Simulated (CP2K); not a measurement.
# C2H8SSi2 (SMILES [SiH3]/C=C/[SiH2]S) at MNDO

What is the energy difference between two shapes of C2H8SSi2 at MNDO? 

The calculation is run with CP2K 2026.2.

4 further runs of the same task are left out: 1 that didn't finish, 3 set aside as unsound or not needed.

## 1. The structure to begin with

C2H8SSi2: 13 atoms, total charge 0, spin state singlet. SMILES: `[SiH3]/C=C/[SiH2]S`. The shape is that of a GFN2-xTB optimisation. This is one conformer, not always the lowest.

Bond lengths: Si1–C2 1.884 Å, C2–C3 1.332 Å, C3–Si4 1.881 Å, Si4–S5 2.156 Å, Si1–H6 1.464 Å, Si1–H7 1.466 Å, Si1–H8 1.464 Å, C2–H9 1.086 Å, C3–H10 1.084 Å, Si4–H11 1.461 Å, Si4–H12 1.456 Å, S5–H13 1.324 Å. Some angles: Si1–C2–C3 125.7°, C2–C3–Si4 125.8°, C3–Si4–S5 109.6°, Si1–C2–H9 116.6°, C3–C2–H9 117.8°, C2–Si1–H6 108.7°, C2–Si1–H7 108.3°, C2–Si1–H8 109.2°, C2–C3–H10 118.4°, Si4–C3–H10 115.8°.

## 2. Energy and forces at MNDO

Input file molecule.xyz:

```xyz
13

Si    -0.933330    -1.626500     1.679150
C     -0.349080    -0.217890     0.573050
C      0.618740    -0.296370    -0.338930
Si     1.210270     1.110530    -1.438990
S     -0.034190     2.843700    -1.128910
H     -0.889950    -1.178100     3.072470
H     -2.310490    -1.964670     1.307060
H     -0.060050    -2.785420     1.486150
H     -0.852090     0.736540     0.695910
H      1.130670    -1.243610    -0.467240
H      1.103830     0.751320    -2.851580
H      2.537630     1.591570    -1.085050
H     -1.171970     2.278890    -1.503080
```

Input file calc.py:

```python
import numpy as np
from ase.io import read
from ase.calculators.cp2k import CP2K

atoms = read("molecule.xyz")
atoms.set_cell([14.8, 15.6, 15.9])
atoms.center()
inp = """
&FORCE_EVAL
  METHOD QUICKSTEP
  &DFT
    CHARGE 0
    MULTIPLICITY 1
    &QS
      METHOD MNDO
      EPS_DEFAULT 1.0E-10
      &SE
        &COULOMB
          CUTOFF [angstrom] 50
          RC_RANGE [angstrom] 0
        &END COULOMB
        &EXCHANGE
          CUTOFF [angstrom] 50
          RC_RANGE [angstrom] 0
        &END EXCHANGE
      &END SE
    &END QS
    &POISSON
      PERIODIC NONE
      POISSON_SOLVER ANALYTIC
    &END POISSON
    &SCF
      SCF_GUESS ATOMIC
      EPS_SCF 1.0E-07
      MAX_SCF 80
      ADDED_MOS 2
      &DIAGONALIZATION
        ALGORITHM STANDARD
      &END DIAGONALIZATION
      &MIXING
        METHOD DIRECT_P_MIXING
        ALPHA 0.4
      &END MIXING
    &END SCF
    &PRINT
      &MOMENTS
        PERIODIC F
        REFERENCE COM
        MAX_MOMENT 1
      &END MOMENTS
      &MO ON
        ENERGIES T
        OCCUPATION_NUMBERS T
        NDIGITS 6
        &EACH
          QS_SCF 0
        &END EACH
        ADD_LAST NUMERIC
      &END MO
      &HIRSHFELD OFF
      &END HIRSHFELD
    &END PRINT
  &END DFT
  &SUBSYS
  &END SUBSYS
&END FORCE_EVAL
"""
calc = CP2K(command="cp2k.psmp -s", label="calc", inp=inp, basis_set=None, basis_set_file=None, potential_file=None, pseudo_potential=None, xc=None, cutoff=None, max_scf=None, charge=None, uks=False,
            force_eval_method=None, print_level="LOW", poisson_solver=None, stress_tensor=False)
atoms.calc = calc
e = atoms.get_potential_energy()
f = atoms.get_forces()
print(f"energy = {e:.6f} eV")
print("forces (eV/angstrom):")
for s, v in zip(atoms.get_chemical_symbols(), f):
    print(f"{s:2s} {v[0]:10.5f} {v[1]:10.5f} {v[2]:10.5f}")
```

Run with:

```bash
$ OMP_NUM_THREADS=1 python calc.py
```

Output:

```text
energy = -772.465462 eV
forces (eV/angstrom):
Si    0.14336    0.70126   -0.44441
C    -0.55426   -1.81165    1.21075
C     0.68306    1.89328   -1.33008
Si   -0.08262   -0.30240    0.53574
S    -0.04935   -1.76465   -0.66054
H    -0.04594   -0.54459   -1.51897
H     1.52961    0.33436    0.43359
H    -0.99550    1.22023    0.27473
H    -0.30424    0.10250    0.28840
H     0.28366   -0.18824   -0.21974
H     0.13539    0.33383    1.55099
H    -1.33156   -0.67364   -0.39295
H     0.58839    0.69971    0.27249
```

calc.out:

```text
CP2K| version string:                                       CP2K version 2026.2
 CP2K| Input file name                                                  calc.inp

 GLOBAL| Basis set file name                                           BASIS_SET
 GLOBAL| Potential file name                                           POTENTIAL
 GLOBAL| Coordinate file name                                      __STD_INPUT__
 GLOBAL| Method name                                                        CP2K
 GLOBAL| Project name                                                       calc
 GLOBAL| Run type                                                   ENERGY_FORCE
 GLOBAL| FFT library                                                       FFTW3
 GLOBAL| Diagonalization library                                       ScaLAPACK
 GLOBAL| Global print level                                                  LOW
 GLOBAL| Total number of message passing processes                             1
 GLOBAL| Number of threads for this process                                    1
 GLOBAL| CPU model name                                                  UNKNOWN

 GENERATE|  Preliminary Number of Bonds generated:                             0
 GENERATE|  Achieved consistency in connectivity generation.

[... 3 lines left out ...]
 *** WARNING in qs_kind_types.F:2264 :: Information provided in the input ***
[... 5 lines left out ...]
 *** WARNING in qs_kind_types.F:2264 :: Information provided in the input ***
[... 81 lines left out ...]
  *** SCF run converged in    23 steps ***
[... 9 lines left out ...]
  Heat of formation [kcal/mol]:                                15.05557203096171
[... 14 lines left out ...]
 SE_DIPOLE| Moment [a.u.]          -0.11764231       1.11514886       0.12795576
[... 1 line left out ...]
 SE_DIPOLE| Derivative [a.u.]       0.00000000       0.00000000       0.00000000
[... 27 lines left out ...]
 -------------------------------------------------------------------------------
```

Run time: 1.4 s. Hardware: 1 thread of Arm Neoverse N1, shared host; peak memory 0.13 GiB.

## 3. The distorted shape, same level

Input file molecule.xyz:

```xyz
13

Si    -0.918937    -1.614335     1.672834
C     -0.370293    -0.210724     0.567387
C      0.602274    -0.323436    -0.372673
Si     1.226125     1.091961    -1.474623
S     -0.033675     2.883013    -1.151393
H     -0.904695    -1.174679     3.087344
H     -2.279978    -1.937961     1.324978
H     -0.055911    -2.803378     1.458813
H     -0.862805     0.718951     0.694307
H      1.144846    -1.246740    -0.465748
H      1.127003     0.774558    -2.845644
H      2.495653     1.576690    -1.047509
H     -1.162432     2.259597    -1.498555
```

Input file calc.py:

```python
import numpy as np
from ase.io import read
from ase.calculators.cp2k import CP2K

atoms = read("molecule.xyz")
atoms.set_cell([14.8, 15.7, 15.9])
atoms.center()
inp = """
&FORCE_EVAL
 METHOD Quickstep
 &DFT
  # Quickstep
  &QS
   METHOD MNDO
   EPS_DEFAULT 1.0E-10
   &SE
    &COULOMB
     CUTOFF [angstrom] 50
     RC_RANGE [angstrom] 0
    &END COULOMB
    &EXCHANGE
     CUTOFF [angstrom] 50
     RC_RANGE [angstrom] 0
    &END EXCHANGE
   &END SE
  &END QS
  &POISSON
   PERIODIC NONE
   POISSON_SOLVER ANALYTIC
  &END POISSON
  # SCF settings
  &SCF
   SCF_GUESS ATOMIC
   EPS_SCF 1.0E-07
   MAX_SCF 80
   ADDED_MOS 2
   &DIAGONALIZATION
    ALGORITHM STANDARD
   &END DIAGONALIZATION
   &MIXING
    METHOD DIRECT_P_MIXING
    ALPHA 0.4
   &END MIXING
  &END SCF
  # extra output
  &PRINT
   &MOMENTS
    PERIODIC F
    REFERENCE COM
    MAX_MOMENT 1
   &END MOMENTS
   &MO ON
    ENERGIES T
    OCCUPATION_NUMBERS T
    NDIGITS 6
    &EACH
     QS_SCF 0
    &END EACH
    ADD_LAST NUMERIC
   &END MO
   &HIRSHFELD OFF
   &END HIRSHFELD
  &END PRINT
 &END DFT
 # atoms, cell and kinds
 &SUBSYS
 &END SUBSYS
&END FORCE_EVAL
"""
cp2k = CP2K(command="cp2k.psmp -s", label="molecule", inp=inp, basis_set=None, basis_set_file=None, potential_file=None, pseudo_potential=None, xc=None, cutoff=None, max_scf=None, charge=None, uks=False,
            force_eval_method=None, print_level="LOW", poisson_solver=None, stress_tensor=False)
atoms.calc = cp2k
print("E / eV:", round(atoms.get_potential_energy(), 6))
forces = atoms.get_forces()
print(np.array2string(forces, precision=5, suppress_small=True))
print("largest force / (eV/A): %.4f" % np.linalg.norm(forces, axis=1).max())
```

Run with:

```bash
$ OMP_NUM_THREADS=1 python calc.py
```

Output:

```text
E / eV: -772.334566
[[ 0.26757  0.41694 -0.04752]
 [ 1.24493 -2.90298 -0.10868]
 [-0.32781  2.76944 -0.22114]
 [-1.00708  0.13522  1.5451 ]
 [-0.02186 -2.50461 -0.81132]
 [ 0.09103 -0.59075 -1.75059]
 [ 1.1759   0.20536  0.29758]
 [-1.08713  1.50551  0.36223]
 [-0.7077   1.0236   0.26295]
 [ 0.25416 -0.52494 -0.24649]
 [ 0.13286  0.10914  0.80519]
 [-0.80836 -0.57627 -0.42319]
 [ 0.7935   0.93434  0.33588]]
largest force / (eV/A): 3.1605
```

molecule.out:

```text
CP2K| version string:                                       CP2K version 2026.2
 CP2K| Input file name                                              molecule.inp

 GLOBAL| Basis set file name                                           BASIS_SET
 GLOBAL| Potential file name                                           POTENTIAL
 GLOBAL| Coordinate file name                                      __STD_INPUT__
 GLOBAL| Method name                                                        CP2K
 GLOBAL| Project name                                                   molecule
 GLOBAL| Run type                                                   ENERGY_FORCE
 GLOBAL| FFT library                                                       FFTW3
 GLOBAL| Diagonalization library                                       ScaLAPACK
 GLOBAL| Global print level                                                  LOW
 GLOBAL| Total number of message passing processes                             1
 GLOBAL| Number of threads for this process                                    1
 GLOBAL| CPU model name                                                  UNKNOWN

 GENERATE|  Preliminary Number of Bonds generated:                             0
 GENERATE|  Achieved consistency in connectivity generation.

[... 3 lines left out ...]
 *** WARNING in qs_kind_types.F:2264 :: Information provided in the input ***
[... 5 lines left out ...]
 *** WARNING in qs_kind_types.F:2264 :: Information provided in the input ***
[... 82 lines left out ...]
  *** SCF run converged in    24 steps ***
[... 9 lines left out ...]
  Heat of formation [kcal/mol]:                                18.07411133446694
[... 14 lines left out ...]
 SE_DIPOLE| Moment [a.u.]          -0.27642117       1.16052498       0.22207920
[... 1 line left out ...]
 SE_DIPOLE| Derivative [a.u.]       0.00000000       0.00000000       0.00000000
[... 27 lines left out ...]
 -------------------------------------------------------------------------------
```

Run time: 1.4 s. Hardware: 1 thread of Arm Neoverse N1, shared host; peak memory 0.13 GiB.

## 4. Summary of results

At MNDO:

```
                              quantity          value
             first shape: total energy   -28.38758 Eh
            first shape: dipole moment         2.87 D
              first shape: HOMO energy       -9.71 eV
              first shape: LUMO energy        0.50 eV
            first shape: HOMO–LUMO gap       10.21 eV
        first shape: heat of formation  15.1 kcal/mol
         distorted shape: total energy   -28.38277 Eh
        distorted shape: dipole moment         3.08 D
          distorted shape: HOMO energy       -9.58 eV
          distorted shape: LUMO energy        0.41 eV
        distorted shape: HOMO–LUMO gap        9.99 eV
    distorted shape: heat of formation  18.1 kcal/mol
energy change with the atoms displaced       0.131 eV
```

What this shows: With the atoms displaced the energy rises by 0.13 eV (12.6 kJ/mol). The first shape isn't relaxed at this level, so the change isn't measured from a minimum.
